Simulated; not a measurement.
# KP4: one candidate of a structure search, part 2 of 2

Where does this trial cell of KP4 go when cell and atoms are let free?

DFT PBE, scalar-relativistic, plane waves, PAW. The steps go on from the part before.

## (4) Final relaxation

The end of the coarse run is made exact in the group found at a tolerance of 0.06 Å and reduced to its primitive cell.

Input file input.yaml:

```yaml
crystal:
  lattice:
    - [2.2201385547, -7.8065363925, 0.0]
    - [2.2201385547, 7.8065363925, 0.0]
    - [0.0, 0.0, 3.3159991946]
  atoms:
    - { symbol: K, position: [0.5, 0.5, 0.0] }
    - { symbol: P, position: [0.1274303727, 0.8725696273, 0.5] }
    - { symbol: P, position: [0.8725696273, 0.1274303727, 0.5] }
    - { symbol: P, position: [0.2190831403, 0.7809168597, 0.0] }
    - { symbol: P, position: [0.7809168597, 0.2190831403, 0.0] }
basis:
  ecutwfc: 420
kpoints:
  mp_grid: { grid: [10, 10, 12] }
hamiltonian:
  xc: pbe
scf:
  occupations: { method: gaussian, width: 0.1 }
output:
  forces: true
  stress: true
  eigenvalues: true
relax:
  adjacent_minimum: "off"
  f_tol: 0.01
  max_steps: 80
  cell: { stress_tol: 0.05 }
```

Run with:

```sh
$ dft run input.yaml --threads 1 --pin off --max-ram 2560MiB --backend cpu --events-out ev --progress --plain --runs-dir out
```

The log of the run:

```text
Warning: RAYON_NUM_THREADS=1 ignored (pool sized by the plan → 1); use --threads N
Engine: dft, x86_64-unknown-linux-gnu
Pseudopotentials: kind: paw
Pseudopotential: K, paw, valence charge 9, recommended cutoff 420 eV (normal), K.paw
Pseudopotential: P, paw, valence charge 5, recommended cutoff 420 eV (normal), P.paw
Functional definition: PBE
  parameter kappa = 0.804
  parameter beta = 0.06672455060314922
  exchange = pbe_x(kappa = kappa, mu = beta*pi^2/3)
  correlation = pbe_c(beta = beta)
Crystal: 5 atoms, lattice volume = 114.943 Å³
Basis set: ecut = 420 eV, 2275 PW (Γ), exchange–correlation on 120×120×48 points (8 copies of the dense FFT grid, shifted against one another)
Bands: 20, of which v1, the nominal top of the filled ones, is band 15 counted from 1 (14 counted from 0)
Symmetry: 8 space group operations
Space group: Cmmm (ITA 65), of the structure as read, at distance tolerance 4.9e-5 Å
k-points: 217 of 1200
Non-local potential: K, projectors of the file, l = 0: 3, l = 1: 2, l = 2: 2
Non-local potential: P, projectors of the file, l = 0: 2, l = 1: 2, l = 2: 2
PAW form: soft (Blöchl's): semilocal exchange-correlation on the pseudo side does not see the compensation charge
PAW one-centre angular grid: K, 110 points (default); XC on 64 Gauss nodes
PAW one-centre angular grid: P, 110 points (default); XC on 64 Gauss nodes
Initial density: superposition of atomic densities (neutral atoms: chi_scale 0, normalization atom), corrected by the library's trained network
Initial wavefunctions: pseudopotential atomic-orbital guess
Functional: x = pbe(κ = 0.804, μ = 0.2195149727645171), c = pbe(β = 0.06672455060314922)
SCF iter   1: F=—  HF=-4561.349027 eV  |F-HF|=—  |Δ(HF+E_count)|=         —  Δρ=3.72e-3  dr2=3.31e-2  ethr=1.77e-3  ⟨swp⟩=7.9  Hψ=27680  notcnv=0
preconditioner: auto → Kerker (q_TF=auto, 2.169 Å⁻¹)  [metal: Δε(μ)=0.012 eV  Ē_g=10.640 eV  σ=0.100 eV  W_gap=0.07  n_scr=18 (ndim 8)  ℏωp=18.0 eV  f_vac=0.000  D(μ)=0.75/eV (n_scr^D=2)]
SCF iter   2: F=—  HF=-4561.341673 eV  |F-HF|=—  |Δ(HF+E_count)|=   7.35e-3  Δρ=1.60e-3  dr2=4.51e-3  ethr=1.14e-4  ⟨swp⟩=2.0  Hψ=7513  notcnv=0  defer=17
SCF iter   3: F=—  HF=-4561.341033 eV  |F-HF|=—  |Δ(HF+E_count)|=   6.39e-4  Δρ=4.25e-4  dr2=3.03e-4  ethr=1.56e-5  ⟨swp⟩=2.5  Hψ=6052  notcnv=0  defer=17
SCF iter   4: F=—  HF=-4561.341092 eV  |F-HF|=—  |Δ(HF+E_count)|=   5.91e-5  Δρ=1.17e-4  dr2=3.49e-5  ethr=1.04e-6  ⟨swp⟩=2.7  Hψ=7194  notcnv=0  defer=17
SCF iter   5: F=—  HF=-4561.341117 eV  |F-HF|=—  |Δ(HF+E_count)|=   2.48e-5  Δρ=4.18e-5  dr2=5.36e-6  ethr=1.20e-7  ⟨swp⟩=2.6  Hψ=7211  notcnv=0  defer=17
SCF iter   6: F=—  HF=-4561.341119 eV  |F-HF|=—  |Δ(HF+E_count)|=   2.27e-6  Δρ=1.34e-5  dr2=4.36e-7  ethr=1.85e-8  ⟨swp⟩=2.6  Hψ=7088  notcnv=0  defer=17
SCF iter   7: F=-4561.341120 eV  HF=-4561.341120 eV  |F-HF|=1.08e-8  |Δ(HF+E_count)|=   7.57e-8  Δρ=3.57e-6  dr2=4.35e-8  ethr=3.45e-10  ⟨swp⟩=11.5  Hψ=24837  notcnv=0
SCF 1 converged in 7 iterations: F = -4561.341120 eV  dr2 = 4.35e-8
relax step   1: F+E_penalty+E_count = -4561.34111951 eV  Δ(F+E_penalty+E_count) = +0.000e0 eV  max|allowed force component| = 2.618e-2 eV/Å  Δτ_max = 0.0000 Å  P = +0.174 GPa  Ω = 114.943 Å³  (7 SCF iters, dr2 threshold 1.00e-7 eV, accepted)
Crystal: 5 atoms, lattice volume = 115.224 Å³
Initial density: handed on by an earlier stage of this run
Initial wavefunctions: those handed on with the density
iter 1 solved again at ethr=5.39e-6 eV; its pass at ethr=3.10e-3 eV (dr2=1.56e-3 eV) is discarded
SCF iter   1: F=—  HF=-4561.343898 eV  |F-HF|=—  |Δ(HF+E_count)|=         —  Δρ=8.52e-4  dr2=1.62e-3  ethr=5.39e-6  ⟨swp⟩=2.2  Hψ=29131  notcnv=0
preconditioner: auto → Kerker (q_TF=auto, 2.168 Å⁻¹)  [metal: Δε(μ)=0.012 eV  Ē_g=10.638 eV  σ=0.100 eV  W_gap=0.07  n_scr=18 (ndim 8)  ℏωp=18.0 eV  f_vac=0.000  D(μ)=1.32/eV (n_scr^D=2)]
SCF iter   2: F=—  HF=-4561.343702 eV  |F-HF|=—  |Δ(HF+E_count)|=   1.96e-4  Δρ=4.96e-4  dr2=6.38e-4  ethr=5.39e-6  ⟨swp⟩=1.1  Hψ=4391  notcnv=0
SCF iter   3: F=—  HF=-4561.343600 eV  |F-HF|=—  |Δ(HF+E_count)|=   1.02e-4  Δρ=9.45e-5  dr2=2.68e-5  ethr=2.20e-6  ⟨swp⟩=2.3  Hψ=6036  notcnv=0
SCF iter   4: F=—  HF=-4561.343602 eV  |F-HF|=—  |Δ(HF+E_count)|=   2.44e-6  Δρ=3.68e-5  dr2=1.12e-5  ethr=9.26e-8  ⟨swp⟩=2.4  Hψ=7128  notcnv=0
SCF iter   5: F=—  HF=-4561.343600 eV  |F-HF|=—  |Δ(HF+E_count)|=   2.13e-6  Δρ=1.62e-5  dr2=6.47e-7  ethr=3.86e-8  ⟨swp⟩=2.0  Hψ=5018  notcnv=0
SCF iter   6: F=-4561.343600 eV  HF=-4561.343600 eV  |F-HF|=8.05e-8  |Δ(HF+E_count)|=   4.69e-8  Δρ=6.95e-6  dr2=1.51e-7  ethr=1.72e-9  ⟨swp⟩=7.4  Hψ=21826  notcnv=0
SCF 2 converged in 6 iterations: F = -4561.343600 eV  dr2 = 1.51e-7
relax step   2: F+E_penalty+E_count = -4561.34360012 eV  Δ(F+E_penalty+E_count) = -2.481e-3 eV  max|allowed force component| = 5.234e-2 eV/Å  Δτ_max = 0.0124 Å  P = +0.164 GPa  Ω = 115.224 Å³  energy of the carried Pulay correction = -2.507e-5 eV  (6 SCF iters, dr2 threshold 5.00e-7 eV, accepted)
Crystal: 5 atoms, lattice volume = 115.885 Å³
Basis set: ecut = 420 eV, 2281 PW (Γ), exchange–correlation on 120×120×48 points (8 copies of the dense FFT grid, shifted against one another)
iter 1 solved again at ethr=5.72e-6 eV; its pass at ethr=3.10e-3 eV (dr2=1.66e-3 eV) is discarded
SCF iter   1: F=—  HF=-4561.344858 eV  |F-HF|=—  |Δ(HF+E_count)|=         —  Δρ=6.85e-4  dr2=1.63e-3  ethr=5.72e-6  ⟨swp⟩=3.0  Hψ=28278  notcnv=0
preconditioner: auto → Kerker (q_TF=auto, 2.166 Å⁻¹)  [metal: Δε(μ)=0.013 eV  Ē_g=10.620 eV  σ=0.100 eV  W_gap=0.08  n_scr=18 (ndim 8)  ℏωp=17.9 eV  f_vac=0.000  D(μ)=1.40/eV (n_scr^D=6)]
SCF iter   2: F=—  HF=-4561.344667 eV  |F-HF|=—  |Δ(HF+E_count)|=   1.91e-4  Δρ=3.53e-4  dr2=4.42e-4  ethr=5.62e-6  ⟨swp⟩=1.0  Hψ=4347  notcnv=0
SCF iter   3: F=—  HF=-4561.344603 eV  |F-HF|=—  |Δ(HF+E_count)|=   6.41e-5  Δρ=9.89e-5  dr2=6.91e-5  ethr=1.52e-6  ⟨swp⟩=1.6  Hψ=4852  notcnv=0
SCF iter   4: F=—  HF=-4561.344596 eV  |F-HF|=—  |Δ(HF+E_count)|=   6.40e-6  Δρ=4.53e-5  dr2=7.87e-6  ethr=2.38e-7  ⟨swp⟩=2.0  Hψ=5661  notcnv=0
SCF iter   5: F=—  HF=-4561.344595 eV  |F-HF|=—  |Δ(HF+E_count)|=   1.71e-6  Δρ=1.44e-5  dr2=5.35e-7  ethr=2.72e-8  ⟨swp⟩=2.6  Hψ=7421  notcnv=0
SCF iter   6: F=-4561.344595 eV  HF=-4561.344595 eV  |F-HF|=8.10e-9  |Δ(HF+E_count)|=   4.31e-8  Δρ=3.27e-6  dr2=2.48e-8  ethr=1.01e-9  ⟨swp⟩=8.3  Hψ=22362  notcnv=0
SCF 3 converged in 6 iterations: F = -4561.344595 eV  dr2 = 2.48e-8
relax step   3: F+E_penalty+E_count = -4561.34459476 eV  Δ(F+E_penalty+E_count) = -9.946e-4 eV  max|allowed force component| = 8.310e-3 eV/Å  Δτ_max = 0.0037 Å  P = -0.009 GPa  Ω = 115.885 Å³  energy of the carried Pulay correction = -8.392e-5 eV  (6 SCF iters, dr2 threshold 2.93e-7 eV, accepted)
Crystal: 5 atoms, lattice volume = 115.863 Å³
iter 1 solved again at ethr=2.51e-8 eV; its pass at ethr=3.10e-3 eV (dr2=7.28e-6 eV) is discarded
SCF iter   1: F=—  HF=-4561.344642 eV  |F-HF|=—  |Δ(HF+E_count)|=         —  Δρ=1.04e-4  dr2=9.01e-6  ethr=2.51e-8  ⟨swp⟩=3.1  Hψ=28384  notcnv=0
preconditioner: auto → Kerker (q_TF=auto, 2.166 Å⁻¹)  [metal: Δε(μ)=0.022 eV  Ē_g=10.623 eV  σ=0.100 eV  W_gap=0.12  n_scr=18 (ndim 8)  ℏωp=17.9 eV  f_vac=0.000  D(μ)=1.35/eV (n_scr^D=6)]
SCF iter   2: F=—  HF=-4561.344615 eV  |F-HF|=—  |Δ(HF+E_count)|=   2.68e-5  Δρ=6.09e-5  dr2=3.54e-6  ethr=2.51e-8  ⟨swp⟩=2.0  Hψ=4908  notcnv=0
SCF iter   3: F=—  HF=-4561.344615 eV  |F-HF|=—  |Δ(HF+E_count)|=   3.61e-7  Δρ=6.88e-6  dr2=1.53e-7  ethr=1.22e-8  ⟨swp⟩=2.6  Hψ=6881  notcnv=0
SCF iter   4: F=—  HF=-4561.344615 eV  |F-HF|=—  |Δ(HF+E_count)|=   1.27e-9  Δρ=2.50e-6  dr2=2.61e-8  ethr=5.28e-10  ⟨swp⟩=2.2  Hψ=5827  notcnv=0
SCF iter   5: F=-4561.344615 eV  HF=-4561.344615 eV  |F-HF|=1.85e-9  |Δ(HF+E_count)|=   1.71e-9  Δρ=1.27e-6  dr2=5.42e-9  ethr=2.69e-11  ⟨swp⟩=6.6  Hψ=20196  notcnv=0
SCF 4 converged in 5 iterations: F = -4561.344615 eV  dr2 = 5.42e-9
relax step   4: F+E_penalty+E_count = -4561.34461480 eV  Δ(F+E_penalty+E_count) = -2.005e-5 eV  max|allowed force component| = 6.205e-3 eV/Å  Δτ_max = 0.0021 Å  P = -0.011 GPa  Ω = 115.863 Å³  energy of the carried Pulay correction = -8.193e-5 eV  (5 SCF iters, dr2 threshold 7.79e-9 eV, accepted)
Initial wavefunctions: pseudopotential atomic-orbital guess (no wavefunctions were taken with the density)
iter 1 solved again at ethr=7.51e-7 eV; its pass at ethr=3.10e-3 eV (dr2=2.18e-4 eV) is discarded
SCF iter   1: F=—  HF=-4561.344715 eV  |F-HF|=—  |Δ(HF+E_count)|=         —  Δρ=1.09e-5  dr2=1.66e-8  ethr=7.51e-7  ⟨swp⟩=4.1  Hψ=40591  notcnv=0
eigensolver tolerance schedule: the retry pair's looser diagonalisation over-reported the residual by 13076.48 of it (diagonalisation noise at an unbounded share of the residual, at the tolerance the schedule requests for it); recorded, not acted on — ethr = c·dr2/N_el stays at c = 1.0e-1
SCF iter   2: F=—  HF=-4561.344719 eV  |F-HF|=—  |Δ(HF+E_count)|=   3.66e-6  Δρ=5.89e-6  dr2=7.57e-9  ethr=5.74e-11  ⟨swp⟩=4.4  Hψ=11984  notcnv=0
SCF iter   3: F=—  HF=-4561.344719 eV  |F-HF|=—  |Δ(HF+E_count)|=   9.52e-8  Δρ=2.37e-6  dr2=2.70e-9  ethr=2.61e-11  ⟨swp⟩=2.2  Hψ=7030  notcnv=0
SCF iter   4: F=—  HF=-4561.344719 eV  |F-HF|=—  |Δ(HF+E_count)|=   1.60e-8  Δρ=3.17e-7  dr2=6.20e-10  ethr=9.32e-12  ⟨swp⟩=2.1  Hψ=7312  notcnv=0
SCF iter   5: F=—  HF=-4561.344719 eV  |F-HF|=—  |Δ(HF+E_count)|=  4.09e-11  Δρ=1.67e-7  dr2=6.66e-11  ethr=2.14e-12  ⟨swp⟩=2.5  Hψ=6756  notcnv=0
SCF iter   6: F=-4561.344719 eV  HF=-4561.344719 eV  |F-HF|=6.37e-12  |Δ(HF+E_count)|=  1.00e-11  Δρ=8.16e-8  dr2=5.92e-12  ethr=1.00e-12  ⟨swp⟩=7.2  Hψ=20599  notcnv=0
SCF 5 converged in 6 iterations: F = -4561.344719 eV  dr2 = 5.92e-12
relax step   5: F+E_penalty+E_count = -4561.34471885 eV  Δ(F+E_penalty+E_count) = -1.040e-4 eV  max|allowed force component| = 6.213e-3 eV/Å  Δτ_max = 0.0000 Å  P = -0.009 GPa  Ω = 115.863 Å³  stress off target by 2.42e-2 GPa  SCF on the basis re-selected at this cell (its energy is not comparable with the rows above)  (6 SCF iters)
basis re-selected at this cell: Δ(F+E_penalty+E_count) = -1.040e-4 eV, ΔP = +0.002 GPa vs the last step (what re-selecting the basis moved, of the pressure what is left beyond the Pulay correction that the steps carried, after the strain that the cell walked since its last selection, with what the two solves' SCF thresholds leave and, on support functions, any second-order correction that the steps lacked; it is no measure of the basis error at this ecutwfc). This SCF's stress stands 2.42e-2 GPa from its target on what of the cell is left free (relax.cell.stress_tol is 5.00e-2 GPa) and its largest allowed force component is 6.21e-3 eV/Å (relax.f_tol is 1.00e-2 eV/Å): within both
SCF converged after 6 iterations
Free energy (F): -4561.344719 eV
Harris-Foulkes:  -4561.344719 eV  (|F-HF|=6.37e-12)
Internal energy: -4561.337953 eV  (E = F + TS)
E sigma→0 (E₀):  -4561.341336 eV
Entropy (-TS):   -0.006766 eV (-1.353 meV/atom)
Fermi energy:    5.953772 eV
--- Per-component energies (eV) ---
  E_band       = -98.640070
  E_kinetic    = 534.198059
  E_local      = -861.108779  (includes V_loc(G=0)·N_el)
  E_nonlocal   = 147.659192
  E_hartree    = 273.326895
  E_xc         = -380.562562
  E_vxc        = -407.180126  (∫ρ·V_xc dr)
  E_paw        = -3059.020343  (= ΣΔE_a)
  E_vpaw       = -58.862236  (= ΣTr[D̂ρ^β])
  E_aug_tail   = 0.000009  (compensation charges beyond the density's cutoff)
  E_ewald      = -1215.830423
  E_smearing   = -0.006766  (= −TS)
  E_closure    = 0.000000  (closes the sum)
  Σ components = -4561.344719   (vs F -4561.344719, Δ=0.00e0)
--- Forces (eV/Å), atoms counted from 1 ---
  atom   1  K     -0.00000000     0.00000000     0.00000000
  atom   2  P      0.00000000    -0.00621299     0.00000000
  atom   3  P      0.00000000     0.00621299     0.00000000
  atom   4  P      0.00000000     0.00440669     0.00000000
  atom   5  P      0.00000000    -0.00440669     0.00000000
  max |Σ_I F_I| component: 8.67e-19 eV/Å
--- Stress (GPa, compression-positive) ---
        0.002880       0.000000       0.000000
        0.000000      -0.024187       0.000000
        0.000000       0.000000      -0.004928
  P = ⅓ Tr σ = -0.0087 GPa (-0.087 kbar)
--- Band table (eV; the first three rows and the last of 217) ---
  k-point 0: bands = ["-24.7457", "-8.7906", "-8.2893", "-8.2358", "-7.9204", "-6.9081", "-2.5926", "0.0411", "0.3224", "2.5576", "3.2314", "3.6363", "3.8447", "4.3595", "6.0156", "7.1328", "8.2257", "9.1473", "9.3758", "10.1238"]
  k-point 1: bands = ["-24.7398", "-8.7120", "-8.2752", "-8.2286", "-7.9746", "-6.8296", "-2.5891", "0.1011", "0.3035", "1.9733", "3.0535", "3.3200", "3.9150", "4.4556", "6.0139", "7.8069", "8.8488", "8.9301", "9.2837", "10.3259"]
  k-point 2: bands = ["-24.7236", "-8.4837", "-8.2384", "-8.2088", "-8.1138", "-6.5911", "-2.6441", "0.0899", "0.2751", "0.9977", "2.1853", "3.3738", "4.1223", "4.5476", "5.9825", "7.8537", "9.1002", "9.5548", "9.9759", "10.0317"]
  k-point 216: bands = ["-24.6563", "-8.7002", "-8.1261", "-8.1143", "-6.6565", "-4.8176", "-4.2332", "-3.7672", "1.2551", "1.4010", "1.8326", "2.6437", "3.2722", "4.9558", "5.8092", "7.3437", "7.8117", "8.7993", "9.0971", "9.6473"]
--- Relaxed structure (4 steps of the walk, 4 accepted, 1 SCFs on fresh bases) ---
  F+E_penalty+E_count = -4561.34471885 eV   max|allowed force component| = 6.213e-3 eV/Å   (the final SCF, on the basis selected at the relaxed cell)
  cell:  # Å, volume = 115.8626 Å³
    - [2.252567322192477, -7.763274181715913, 0.0]
    - [2.252567322192477, 7.763274181715913, 0.0]
    - [0.0, 0.0, 3.312764528499651]
  atoms:
    - { symbol: K, position: [0.5, 0.5, 0.0] }
    - { symbol: P, position: [0.12731233183232232, 0.8726876681676776, 0.5] }
    - { symbol: P, position: [0.8726876681676776, 0.12731233183232232, 0.5] }
    - { symbol: P, position: [0.21961968115102232, 0.7803803188489777, 0.0] }
    - { symbol: P, position: [0.7803803188489777, 0.21961968115102232, 0.0] }
```

Wall time 77 s (1 thread of AMD EPYC 9R14 (Zen 4), shared host); peak memory 0.77 GiB.

Relaxation path:

```csv
step,energy from step 1 (eV/cell),largest force component (eV/Å),pressure (GPa),volume (Å³)
1,0.0000,0.0262,0.17,114.94
2,-0.0025,0.0523,0.16,115.22
3,-0.0035,0.0083,-0.01,115.89
4,-0.0035,0.0062,-0.01,115.86
5,-0.0036,0.0062,-0.01,115.86
```

Step 1 is the start. Step 5 repeats the geometry before it on a plane-wave basis chosen anew for that cell, so its energy need not be comparable with the rows above.

Lengths and angles in the start's conventional setting:

|  | before | after | change |
| --- | --- | --- | --- |
| a (Å) | 4.440 | 4.505 | +1.5 % |
| b (Å) | 15.613 | 15.527 | -0.6 % |
| c (Å) | 3.316 | 3.313 | -0.1 % |
| volume (Å³/atom) | 22.99 | 23.17 | +0.8 % |
| shortest distance (Å) | 2.190 | 2.190 | 0.0 % |
| space group (0.01 Å) | Cmmm | Cmmm | same |

The run keeps the 8 symmetry operations of the start, so it could not have lowered the symmetry.

## (5) A further run, with the input changed

Input file input.yaml:

```yaml
crystal:
  lattice:
    - [2.2525673222, -7.7632741817, 0.0]
    - [2.2525673222, 7.7632741817, 0.0]
    - [0.0, 0.0, 3.3127645285]
  atoms:
    - { symbol: K, position: [0.5, 0.5, 0.0] }
    - { symbol: P, position: [0.1273123318, 0.8726876682, 0.5] }
    - { symbol: P, position: [0.8726876682, 0.1273123318, 0.5] }
    - { symbol: P, position: [0.2196196812, 0.7803803188, 0.0] }
    - { symbol: P, position: [0.7803803188, 0.2196196812, 0.0] }
basis:
  ecutwfc: 420
kpoints:
  mp_grid: { grid: [10, 10, 12] }
hamiltonian:
  xc: pbe
scf:
  max_iter: 80
output:
  forces: true
  eigenvalues: true
  stress: true
```

Run with:

```sh
$ dft run input.yaml --threads 1 --pin off --max-ram 2560MiB --backend cpu --events-out ev --progress --plain --runs-dir out
```

The log of the run:

```text
Error: YAML parse error: `scf.occupations.method` is required: fixed only where the cell keeps a band gap throughout the run, explicit beside scf.occupations.values (under evaluate: without them), else a smearing such as fermi_dirac (scf.occupations.width is optional; its entry in the input reference gives the default)
```

Run time: 0.04 s. Hardware: 1 thread of AMD EPYC 9R14 (Zen 4), shared host; peak memory 0.027 GiB.

## (6) What went wrong

Nothing was computed: the input was turned down at the start. It says: «`scf.occupations.method` is required: fixed only where the cell keeps a band gap throughout the run, explicit beside scf.occupations.values (under evaluate: without them) ...»

In the input, scf.occupations.method is missing; scf.occupations.width is missing. A block that this kind of run needs isn't there.

What to do: set scf.occupations.method to gaussian and scf.occupations.width to 0.1.

## (7) Results

What follows sums up all 2 parts. Changes of volume or cell count from the first structure of part 1.

| quantity | value |
| --- | --- |
| symmetry at the end (tolerance 0.05 Å) | space group Cmmm (No. 65) |
| conventional cell | a = 4.505 Å, b = 15.527 Å, c = 3.313 Å, α = 90.00°, β = 90.00°, γ = 90.00° |
| volume | 23.17 Å³/atom |
| energy over the elements, black P | -0.17 eV/atom |
| gap on the mesh | none (metal) |

The space group Cmmm (No. 65) is kept, and the volume per atom grows by 83.6 % from the first guess. It lies below the elements, which doesn't yet make it stable: competing phases were not computed in this session. No finished test with a distortion of lower symmetry is shown, so the end may be a saddle point.
